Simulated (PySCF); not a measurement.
**C₄H₂F₄N₂Se: NMR shifts and electronic excitations in gas and solvents**

Aim: compute the NMR shifts and electronic excitations of C₄H₂F₄N₂Se (`Fc1n[se]nc1CC(F)(F)F`), and see what a dielectric continuum does where one was used.

Programs: PySCF 2.14.0, with density-fitted response routines of our own. Each step states its level of theory. These are calculated values for one molecule, in the gas phase or a continuum, unless marked as measured. Atoms are numbered from 0 throughout.

**1. The starting structure**

13 atoms, charge 0, multiplicity 1; geometry from: GFN2-xTB.

Bonds of the start (Å): F0–C1 1.32, C1–N2 1.30, N2–Se3 1.76, Se3–N4 1.76, N4–C5 1.31, C5–C6 1.49, C6–C7 1.52, C7–F8 1.34, C7–F9 1.34, C7–F10 1.34, C5–C1 1.42, C6–H11 1.09, C6–H12 1.09.

**2. Geometry optimisation at PBE0-D3(BJ)/def2-SVP**

What the job is given:

```
{"job": {"xc": "PBE0", "basis": "def2-SVP", "d3": "d3bj", "grid": 1, "kind": "geom"}, "charge": 0, "multiplicity": 1}
F      1.282870     1.902150     0.706424
C      1.584648     0.679037     0.302311
N      2.766447     0.179375     0.511841
Se     2.815838    -1.433757    -0.181549
N      1.152549    -1.303651    -0.740698
C      0.657900    -0.140742    -0.402613
C     -0.756392     0.233685    -0.705022
C     -1.661815    -0.185329     0.446843
F     -2.938799     0.141213     0.207566
F     -1.634066    -1.503494     0.666895
F     -1.322261     0.404247     1.599855
H     -0.853010     1.314247    -0.828772
H     -1.098297    -0.286494    -1.600808
```

The run is started by

```
$ OMP_NUM_THREADS=1 python probes_run.py task.json out
```

One launch serves the whole session: the jobs run in the order shown.

Output:

```text
step   0  E = -3062.30772026  max force = 0.024137
step   1  E = -3062.31075574  max force = 0.007356
step   2  E = -3062.31096537  max force = 0.003977
step   3  E = -3062.31111898  max force = 0.002253
step   4  E = -3062.31114930  max force = 0.000891
step   5  E = -3062.31116294  max force = 0.000349
optimisation converged
```

Wall time 5 min (1 thread, shared host).

Relaxation path:

```tsv
step	energy from step 0 (eV)	largest force component (eV/Å)
0	0.0000	1.2412
1	-0.0826	0.3783
2	-0.0883	0.2045
3	-0.0925	0.1159
4	-0.0933	0.0458
5	-0.0937	0.0179
```

Distances of close pairs at the start and the end, largest changes first:

```tsv
bond	before (Å)	after (Å)	change (Å)
Se3–N4	1.760	1.801	+0.042
N2–Se3	1.757	1.795	+0.038
C1–C5	1.424	1.451	+0.027
C1–N2	1.300	1.286	-0.014
C6–C7	1.524	1.515	-0.009
C6–H11	1.092	1.099	+0.007
C6–H12	1.091	1.098	+0.007
F0–C1	1.323	1.317	-0.006
```

The final coordinates are the input of the step that follows.

```tsv
at the end point	value
point group (found at 0.08 Å tolerance)	C1
rotational constants (GHz, main isotopes)	1.734, 0.457, 0.397
dipole moment (D)	2.01
```

**3. NMR shieldings: PBE0/pcSseg-1 in chloroform**

What the job is given:

```
{"job": {"kind": "nmr", "xc": "PBE0", "basis": "pcSseg-1", "solvent": "chloroform", "pop": true}, "charge": 0, "multiplicity": 1}
F      1.149545     1.846298     0.803684
C      1.566418     0.715442     0.273763
N      2.791322     0.336961     0.378627
Se     2.917645    -1.218491    -0.507946
N      1.176642    -1.201896    -0.969352
C      0.645473    -0.123268    -0.470314
C     -0.807871     0.188345    -0.630248
C     -1.626604    -0.266985     0.559891
F     -2.915677     0.026768     0.383262
F     -1.527339    -1.582477     0.743736
F     -1.223037     0.329004     1.686162
H     -0.966001     1.270213    -0.744546
H     -1.197141    -0.325862    -1.518379
```

Method: GIAO PBE0/pcSseg-1 NMR shielding, non-relativistic, IEF-PCM chloroform.

Output:

```text
coarse grid: 64440 points
cycle   1  E = -3062.6013301731  dE =  1.158e+00  |g| = 1.209e+00  |ddm| = 3.833e+00
cycle   2  E = -3062.4330279400  dE =  1.683e-01  |g| = 1.540e+00  |ddm| = 1.422e+00
cycle   3  E = -3062.7762453025  dE = -3.432e-01  |g| = 1.953e-01  |ddm| = 9.136e-01
cycle   4  E = -3062.7807770261  dE = -4.532e-03  |g| = 1.028e-01  |ddm| = 1.845e-01
cycle   5  E = -3062.7828491178  dE = -2.072e-03  |g| = 2.432e-02  |ddm| = 9.282e-02
cycle   6  E = -3062.7829564052  dE = -1.073e-04  |g| = 5.683e-03  |ddm| = 2.018e-02
cycle   7  E = -3062.7829603367  dE = -3.931e-06  |g| = 3.793e-03  |ddm| = 6.829e-03
cycle   8  E = -3062.7829635343  dE = -3.198e-06  |g| = 5.130e-04  |ddm| = 3.074e-03
final grid: 137056 points
cycle   9  E = -3062.7829908452  dE =  4.565e-08  |g| = 8.272e-04  |ddm| = 1.588e-03
cycle  10  E = -3062.7829904958  dE =  3.494e-07  |g| = 1.526e-03  |ddm| = 1.563e-03
cycle  11  E = -3062.7829909771  dE = -4.813e-07  |g| = 2.194e-04  |ddm| = 1.100e-03
cycle  12  E = -3062.7829909884  dE = -1.128e-08  |g| = 2.068e-05  |ddm| = 1.864e-04
cycle  13  E = -3062.7829909885  dE = -7.003e-11  |g| = 5.988e-06  |ddm| = 1.872e-05
converged SCF energy = -3062.7829909885

GIAO shielding tensors (ppm)
atom      isotropic    diamagn.    paramagn.     s11        s22        s33       span
  0 F      264.767     474.056    -209.289     94.287    317.473    382.541    288.254
  1 C       21.477     245.392    -223.915    -59.388     40.764     83.055    142.443
  2 N      -87.914     332.312    -420.226   -323.133   -134.883    194.274    517.406
  3 Se     425.877    2996.588   -2570.710   -169.592    631.741    815.482    985.074
  4 N     -173.751     323.633    -497.384   -473.610   -233.423    185.780    659.390
  5 C       33.497     254.950    -221.453    -45.115     31.314    114.292    159.406
  6 C      146.729     247.296    -100.567    125.619    147.924    166.644     41.025
  7 C       54.630     242.179    -187.549     52.365     55.386     56.140      3.775
  8 F      253.395     469.790    -216.394    170.217    250.545    339.424    169.207
  9 F      257.208     474.291    -217.083    176.451    264.367    330.805    154.354
 10 F      257.939     475.528    -217.589    178.301    259.405    336.111    157.811
 11 H       27.558      28.428      -0.870     24.218     27.081     31.375      7.157
 12 H       27.459      28.027      -0.568     23.177     27.222     31.978      8.800
```

Run time: 2.1 min. Hardware: 1 thread, shared host.

Shifts follow as δ = σ(reference) − σ, with reference shieldings (ppm) from runs at the same level and on the same kind of geometry: 1H TMS 31.25, 13C TMS 185.2, 19F CFCl3 179.6, 15N NH3 267.8, 77Se Me2Se 1807. The references are single molecules in the same continuum, so shifts against H2O, NH3, PH3, H3PO4 or CFCl3 are not on the usual liquid scales and can be off by tens of ppm. Atoms listed in one row are averaged.

```tsv
atoms	environment	σ (ppm)	δ (ppm)
C1	aromatic carbon bearing fluorine	21.5	163.7
C5	substituted aromatic carbon next to a ring nitrogen	33.5	151.7
C7	CF3 carbon	54.6	130.5
C6	sp3 CH2 on an aromatic ring	146.7	38.4
H11, H12	hydrogen on an sp3 CH2 on an aromatic ring	27.51	3.74
F8, F9, F10	fluorine of a CF3 group	256.2	-76.6
F0	aryl fluorine	264.8	-85.1
N4	pyridine-type nitrogen of an azole	-173.8	441.5
N2	pyridine-type nitrogen of an azole	-87.9	355.7
Se3	selenium bonded to 2 N, in a 5-membered ring	426	1381
```

Charges from the same density, by scheme (e):

```tsv
atoms	Mulliken	IAO	Hirshfeld	ESP fit
F0	-0.24	-0.24	-0.06	-0.17
C1	0.58	0.37	0.12	0.47
N2	-0.55	-0.48	-0.23	-0.51
Se3	0.59	0.70	0.31	0.44
N4	-0.51	-0.44	-0.20	-0.46
C5	-0.04	0.07	0.03	0.30
C6	-0.19	-0.33	-0.09	-0.53
C7	0.79	0.82	0.26	0.67
F8, F9, F10	-0.27	-0.28	-0.09	-0.21
```

Mayer bond orders: F0–C1 1.00, C1–N2 1.62, N2–Se3 1.11, Se3–N4 1.17, N4–C5 1.58, C5–C6 0.99, C6–C7 1.02, C7–F8 1.00, C7–F9 1.02, C7–F10 1.01, C5–C1 1.09.

Ring of atoms C1, N2, Se3, N4, C5: NICS(0) -12.0, NICS(1) -10.2, NICS(1)zz -23.9 ppm (means of both faces).

**4. NMR shieldings: PBE0/pcSseg-1 in tetrahydrofuran**

Settings changed since step 3:

```diff
@@ -1,2 +1,2 @@
-{"job": {"kind": "nmr", "xc": "PBE0", "basis": "pcSseg-1", "solvent": "chloroform", "pop": true}, "charge": 0, "multiplicity": 1}
+{"job": {"kind": "nmr", "xc": "PBE0", "basis": "pcSseg-1", "solvent": "tetrahydrofuran", "pop": false}, "charge": 0, "multiplicity": 1}
 F      1.149545     1.846298     0.803684
```

Method: GIAO PBE0/pcSseg-1 NMR shielding, non-relativistic, IEF-PCM tetrahydrofuran.

Output:

```text
coarse grid: 64440 points
cycle   1  E = -3062.6030499556  dE =  1.156e+00  |g| = 1.207e+00  |ddm| = 3.833e+00
cycle   2  E = -3062.4373679889  dE =  1.657e-01  |g| = 1.534e+00  |ddm| = 1.412e+00
cycle   3  E = -3062.7774542682  dE = -3.401e-01  |g| = 1.934e-01  |ddm| = 9.052e-01
cycle   4  E = -3062.7819230529  dE = -4.469e-03  |g| = 1.005e-01  |ddm| = 1.801e-01
cycle   5  E = -3062.7838900419  dE = -1.967e-03  |g| = 2.402e-02  |ddm| = 8.970e-02
cycle   6  E = -3062.7839941039  dE = -1.041e-04  |g| = 5.579e-03  |ddm| = 1.954e-02
cycle   7  E = -3062.7839978959  dE = -3.792e-06  |g| = 3.678e-03  |ddm| = 6.628e-03
cycle   8  E = -3062.7840009023  dE = -3.006e-06  |g| = 4.922e-04  |ddm| = 2.979e-03
final grid: 137056 points
cycle   9  E = -3062.7840281400  dE =  3.995e-08  |g| = 7.972e-04  |ddm| = 1.565e-03
cycle  10  E = -3062.7840278233  dE =  3.167e-07  |g| = 1.461e-03  |ddm| = 1.495e-03
cycle  11  E = -3062.7840282632  dE = -4.400e-07  |g| = 2.030e-04  |ddm| = 1.043e-03
cycle  12  E = -3062.7840282728  dE = -9.603e-09  |g| = 2.122e-05  |ddm| = 1.712e-04
cycle  13  E = -3062.7840282729  dE = -8.004e-11  |g| = 5.919e-06  |ddm| = 1.874e-05
converged SCF energy = -3062.7840282729

GIAO shielding tensors (ppm)
atom      isotropic    diamagn.    paramagn.     s11        s22        s33       span
  0 F      264.905     474.095    -209.189     94.592    317.747    382.377    287.785
  1 C       21.448     245.415    -223.968    -59.398     40.796     82.945    142.343
  2 N      -86.739     332.542    -419.282   -320.115   -134.648    194.544    514.659
  3 Se     424.421    2996.502   -2572.081   -167.637    630.484    810.417    978.054
  4 N     -172.403     323.785    -496.188   -470.015   -233.130    185.936    655.951
  5 C       33.242     254.974    -221.732    -45.267     30.717    114.276    159.543
  6 C      146.757     247.272    -100.516    125.583    147.950    166.737     41.155
  7 C       54.555     242.246    -187.691     52.195     55.211     56.259      4.064
  8 F      253.629     469.801    -216.172    170.373    250.928    339.587    169.213
  9 F      257.584     474.340    -216.756    176.769    264.830    331.154    154.385
 10 F      258.247     475.576    -217.329    178.525    259.834    336.383    157.858
 11 H       27.507      28.361      -0.854     24.153     27.017     31.352      7.199
 12 H       27.427      27.977      -0.550     23.132     27.187     31.963      8.831
```

It took 1.9 min on 1 thread, shared host.

In short: δ C1 163.8, C5 152.0, C7 130.7, C6 38.5, H11 3.78 ppm (means over like atoms).

**5. Ultraviolet spectrum: B3LYP/def2-SVPD**

Settings changed since step 4:

```diff
@@ -1,2 +1,2 @@
-{"job": {"kind": "nmr", "xc": "PBE0", "basis": "pcSseg-1", "solvent": "tetrahydrofuran", "pop": false}, "charge": 0, "multiplicity": 1}
+{"job": {"kind": "uv", "xc": "B3LYP", "basis": "def2-SVPD", "dynamic": true, "nstates": 6, "ntriplets": 0}, "charge": 0, "multiplicity": 1}
 F      1.149545     1.846298     0.803684
```

Method: TDDFT B3LYP/def2-SVPD, vertical, gas phase, core orbitals frozen in the response.

Output:

```text
coarse grid: 64440 points
cycle   1  E = -3063.1408636240  dE =  1.168e+00  |g| = 1.013e+00  |ddm| = 5.629e+00
cycle   2  E = -3062.8860487227  dE =  2.548e-01  |g| = 1.612e+00  |ddm| = 2.906e+00
cycle   3  E = -3063.3164763872  dE = -4.304e-01  |g| = 1.519e-01  |ddm| = 1.831e+00
cycle   4  E = -3063.3196710790  dE = -3.195e-03  |g| = 9.191e-02  |ddm| = 3.152e-01
cycle   5  E = -3063.3216076233  dE = -1.937e-03  |g| = 2.124e-02  |ddm| = 1.702e-01
cycle   6  E = -3063.3217014094  dE = -9.379e-05  |g| = 7.132e-03  |ddm| = 3.907e-02
cycle   7  E = -3063.3217105130  dE = -9.104e-06  |g| = 4.037e-03  |ddm| = 1.354e-02
cycle   8  E = -3063.3217139902  dE = -3.477e-06  |g| = 9.095e-04  |ddm| = 5.537e-03
final grid: 137056 points
cycle   9  E = -3063.3217197231  dE =  6.757e-07  |g| = 1.995e-03  |ddm| = 7.468e-03
cycle  10  E = -3063.3217150267  dE =  4.696e-06  |g| = 4.885e-03  |ddm| = 8.974e-03
cycle  11  E = -3063.3217205801  dE = -5.553e-06  |g| = 4.797e-04  |ddm| = 6.562e-03
cycle  12  E = -3063.3217206338  dE = -5.370e-08  |g| = 5.220e-05  |ddm| = 6.629e-04
cycle  13  E = -3063.3217206346  dE = -7.717e-10  |g| = 1.135e-05  |ddm| = 9.379e-05
converged SCF energy = -3063.3217206346

Static polarisability (au): isotropic 86.445, principal 62.458 80.734 116.144

Singlet excitations
state   eV       nm        f      main configurations
  1   4.7298    262.1   0.13289   H->L 0.84, H->L+1 0.10
  2   4.8004    258.3   0.01932   H->L+1 0.82, H->L 0.10
  3   4.9070    252.7   0.00019   H-1->L 0.92
  4   5.8622    211.5   0.00108   H-3->L 0.96
  5   6.0937    203.5   0.02674   H-1->L+1 0.96
  6   6.2699    197.7   0.00024   H->L+2 0.95
```

It took 3.7 min on 1 thread, shared host.

The orbitals next to the gap, with their largest atomic shares:

```tsv
orbital	eV	atoms
HOMO−3	-9.63	N2 37 %, Se3 15 %, N4 12 %
HOMO−2	-9.26	N2 33 %, N4 30 %, C5 12 %
HOMO−1	-8.76	N4 49 %, N2 29 %, Se3 8 %
HOMO	-7.58	Se3 53 %, C5 12 %, C1 12 %
LUMO	-2.44	N4 28 %, N2 20 %, Se3 19 %
LUMO+1	-1.53	Se3 71 %, N2 12 %, N4 11 %
LUMO+2	-0.39	Se3 55 %, N4 10 %, N2 8 %
```

With each of the 6 states as a Gaussian band of 0.4 eV half-width at 1/e, the curve within the window shown has maxima at 262 nm (ε 6,100), 204 nm (ε 1,100) L/(mol cm). Beyond the last state computed it falls off for lack of states. The curve at chosen wavelengths:

(nm, ε (L/mol/cm)): (189, 270), (193, 540), (198, 915), (202, 1099), (207, 1068), (211, 872), (216, 565), (220, 376), (225, 301), (229, 421), (233, 751), (238, 1513), (242, 2392), (247, 3695), (251, 4720), (256, 5706), (260, 6102), (264, 6095), (269, 5582), (273, 4885), (278, 3854), (282, 3028), (287, 2116), (291, 1524), (296, 965), (300, 647)

Ground-state properties from the same run:

```tsv
property	computed
dipole moment (D)	2.18
polarisability (Å³)	12.81
HOMO–LUMO gap (eV)	5.14
−ε(HOMO) (eV)	7.58
C6 with itself (au)	3200
```

**6. TDDFT and polarisability: B3LYP/def2-SVPD in chloroform**

Settings changed since step 5:

```diff
@@ -1,2 +1,2 @@
-{"job": {"kind": "uv", "xc": "B3LYP", "basis": "def2-SVPD", "dynamic": true, "nstates": 6, "ntriplets": 0}, "charge": 0, "multiplicity": 1}
+{"job": {"kind": "uv", "xc": "B3LYP", "basis": "def2-SVPD", "solvent": "chloroform", "nstates": 6, "ntriplets": 0}, "charge": 0, "multiplicity": 1}
 F      1.149545     1.846298     0.803684
```

Level: TDDFT B3LYP/def2-SVPD, vertical, IEF-PCM chloroform (non-equilibrium linear response), core orbitals frozen in the response.

Output:

```text
coarse grid: 64440 points
cycle   1  E = -3063.1524737425  dE =  1.157e+00  |g| = 1.002e+00  |ddm| = 5.632e+00
cycle   2  E = -3062.9199337347  dE =  2.325e-01  |g| = 1.564e+00  |ddm| = 2.854e+00
cycle   3  E = -3063.3242749109  dE = -4.043e-01  |g| = 1.344e-01  |ddm| = 1.749e+00
cycle   4  E = -3063.3268154257  dE = -2.541e-03  |g| = 7.972e-02  |ddm| = 2.758e-01
cycle   5  E = -3063.3282227469  dE = -1.407e-03  |g| = 1.858e-02  |ddm| = 1.430e-01
cycle   6  E = -3063.3282832760  dE = -6.053e-05  |g| = 6.854e-03  |ddm| = 3.408e-02
cycle   7  E = -3063.3282917690  dE = -8.493e-06  |g| = 3.519e-03  |ddm| = 1.289e-02
cycle   8  E = -3063.3282945623  dE = -2.793e-06  |g| = 3.922e-04  |ddm| = 4.710e-03
final grid: 137056 points
cycle   9  E = -3063.3283011329  dE = -8.548e-09  |g| = 6.038e-04  |ddm| = 7.084e-03
cycle  10  E = -3063.3283009665  dE =  1.664e-07  |g| = 1.070e-03  |ddm| = 2.014e-03
cycle  11  E = -3063.3283012002  dE = -2.337e-07  |g| = 2.124e-04  |ddm| = 1.346e-03
cycle  12  E = -3063.3283012111  dE = -1.090e-08  |g| = 1.982e-05  |ddm| = 3.088e-04
cycle  13  E = -3063.3283012112  dE = -6.867e-11  |g| = 5.194e-06  |ddm| = 3.244e-05
converged SCF energy = -3063.3283012112

Static polarisability (au): isotropic 107.074, principal 75.706 101.598 143.918

Singlet excitations
state   eV       nm        f      main configurations
  1   4.6355    267.5   0.19873   H->L 0.94
  2   4.8180    257.3   0.00457   H->L+1 0.96
  3   4.9814    248.9   0.00023   H-1->L 0.97
  4   5.9069    209.9   0.00120   H-3->L 0.96
  5   6.2408    198.7   0.03175   H-1->L+1 0.96
  6   6.2718    197.7   0.00063   H->L+2 0.96
```

Run time: 2.8 min. Hardware: 1 thread, shared host.

In short: HOMO -7.39 eV, LUMO -2.28 eV; lowest singlet 4.64 eV.

**7. Ultraviolet spectrum: B3LYP/def2-SVPD in tetrahydrofuran**

Settings changed since step 6:

```diff
@@ -1,2 +1,2 @@
-{"job": {"kind": "uv", "xc": "B3LYP", "basis": "def2-SVPD", "solvent": "chloroform", "nstates": 6, "ntriplets": 0}, "charge": 0, "multiplicity": 1}
+{"job": {"kind": "uv", "xc": "B3LYP", "basis": "def2-SVPD", "solvent": "tetrahydrofuran", "nstates": 6, "ntriplets": 0}, "charge": 0, "multiplicity": 1}
 F      1.149545     1.846298     0.803684
```

With the program's defaults for keys left out, this is: TDDFT B3LYP/def2-SVPD, vertical, IEF-PCM tetrahydrofuran (non-equilibrium linear response), core orbitals frozen in the response.

Output:

```text
coarse grid: 64440 points
cycle   1  E = -3063.1541860019  dE =  1.155e+00  |g| = 1.000e+00  |ddm| = 5.632e+00
cycle   2  E = -3062.9248764016  dE =  2.293e-01  |g| = 1.556e+00  |ddm| = 2.847e+00
cycle   3  E = -3063.3254562582  dE = -4.006e-01  |g| = 1.320e-01  |ddm| = 1.737e+00
cycle   4  E = -3063.3279055805  dE = -2.449e-03  |g| = 7.825e-02  |ddm| = 2.707e-01
cycle   5  E = -3063.3292544040  dE = -1.349e-03  |g| = 1.839e-02  |ddm| = 1.399e-01
cycle   6  E = -3063.3293130885  dE = -5.868e-05  |g| = 6.740e-03  |ddm| = 3.372e-02
cycle   7  E = -3063.3293213218  dE = -8.233e-06  |g| = 3.421e-03  |ddm| = 1.266e-02
cycle   8  E = -3063.3293239595  dE = -2.638e-06  |g| = 3.723e-04  |ddm| = 4.577e-03
final grid: 137056 points
cycle   9  E = -3063.3293305588  dE = -1.329e-08  |g| = 5.698e-04  |ddm| = 7.102e-03
cycle  10  E = -3063.3293304175  dE =  1.414e-07  |g| = 9.963e-04  |ddm| = 1.862e-03
cycle  11  E = -3063.3293306202  dE = -2.028e-07  |g| = 1.924e-04  |ddm| = 1.218e-03
cycle  12  E = -3063.3293306291  dE = -8.844e-09  |g| = 2.123e-05  |ddm| = 2.833e-04
cycle  13  E = -3063.3293306292  dE = -1.087e-10  |g| = 5.519e-06  |ddm| = 3.394e-05
converged SCF energy = -3063.3293306292

Static polarisability (au): isotropic 110.768, principal 78.419 105.499 148.386

Singlet excitations
state   eV       nm        f      main configurations
  1   4.6380    267.3   0.19524   H->L 0.94
  2   4.8239    257.0   0.00447   H->L+1 0.96
  3   4.9963    248.2   0.00023   H-1->L 0.97
  4   5.9161    209.6   0.00115   H-3->L 0.96
  5   6.2648    197.9   0.03059   H-1->L+1 0.96
  6   6.2746    197.6   0.00058   H->L+2 0.96
```

Wall time 2.9 min (1 thread, shared host).

This run: HOMO -7.37 eV, LUMO -2.27 eV; lowest singlet 4.64 eV.

**8. Comparing the runs: NMR shifts**

Shifts (ppm) of some atoms, chosen among heavy atoms and hydrogens apart, means over like atoms, with basis size and wall time:

```tsv
run	C5	H11	F0	N4	N2	Se3	functions	time
PBE0/pcSseg-1 in chloroform	151.7	3.74	-85.1	441.5	355.7	1381	221	2.1 min
PBE0/pcSseg-1 in tetrahydrofuran	152.0	3.78	-84.9	440.5	354.8	1388	221	1.9 min
```

The continuum's effect on the ground state:

```tsv
solvent	ε	polarisation energy (Eh)	μ (D)
chloroform	4.71	-0.0073	2.37
tetrahydrofuran	7.43	-0.0085	2.42
```

**9. Run by run: electronic excitations**

Excitations and ground-state properties, with basis size and wall time:

```tsv
run	lowest singlet (eV)	brightest (eV)	f	gap (eV)	α (Å³)	μ (D)	functions	time
B3LYP/def2-SVPD	4.73	4.73	0.133	5.14	12.81	2.18	269	3.7 min
B3LYP/def2-SVPD in chloroform	4.64	4.64	0.199	5.11	15.87	2.59	269	2.8 min
B3LYP/def2-SVPD in tetrahydrofuran	4.64	4.64	0.195	5.10	16.41	2.65	269	2.9 min
```

The continuum's effect on the ground state:

```tsv
solvent	ε	polarisation energy (Eh)	μ (D)
chloroform	4.71	-0.0072	2.59
tetrahydrofuran	7.43	-0.0085	2.65
```

**10. What came out**

```
                                                                             quantity                          value
                                                                          point group                             C1
                                                 rotational constants (main isotopes)           1.73, 0.46, 0.40 GHz
                                   13C shifts against TMS (PBE0/pcSseg-1, chloroform)  163.7, 151.7, 130.5, 38.4 ppm
   1H shifts against TMS (PBE0/pcSseg-1, chloroform, means over atoms taken as alike)                       3.74 ppm
19F shifts against CFCl3 (PBE0/pcSseg-1, chloroform, means over atoms taken as alike)               -76.6, -85.1 ppm
                                   15N shifts against NH3 (PBE0/pcSseg-1, chloroform)               441.5, 355.7 ppm
                                77Se shifts against Me2Se (PBE0/pcSseg-1, chloroform)                       1381 ppm
                                                     lowest singlet (B3LYP/def2-SVPD)    4.73 eV (262 nm), f = 0.133
                                                            range of the shift of Se3               1381 to 1388 ppm
                                                          range of the lowest singlet                4.64 to 4.73 eV
```

Over 5 steps the energy fell by 0.094 eV; of the close pairs, Se3–N4 changed most, 1.760 to 1.801 Å. At PBE0/pcSseg-1: The widest tensor belongs to Se3: span 985 ppm, with a paramagnetic part of -2571 ppm. NICS(1)zz of -24 ppm above the planar ring from C1 marks a diatropic (aromatic) ring current. The first singlet state (HOMO→LUMO 0.84, HOMO→LUMO+1 0.10) lies at 4.73 eV and is bright. In ppm, Se3 moves most: its shift spreads over 7 ppm, from 1381 (PBE0/pcSseg-1 in chloroform) to 1388 (PBE0/pcSseg-1 in tetrahydrofuran). Most of that comes from the computed reference, not from the atom's own shielding. The continuum holds electrostatics alone: no hydrogen bonds to the solvent, and the gas-phase geometry is kept. The lowest singlet runs from 4.64 eV (B3LYP/def2-SVPD in chloroform) to 4.73 eV (B3LYP/def2-SVPD), while the orbital gap spans 5.10 to 5.14 eV. The lowest state need not be the same one in every run. Spin-orbit coupling is left out, which matters for shieldings and couplings at and beside the heavy atoms.
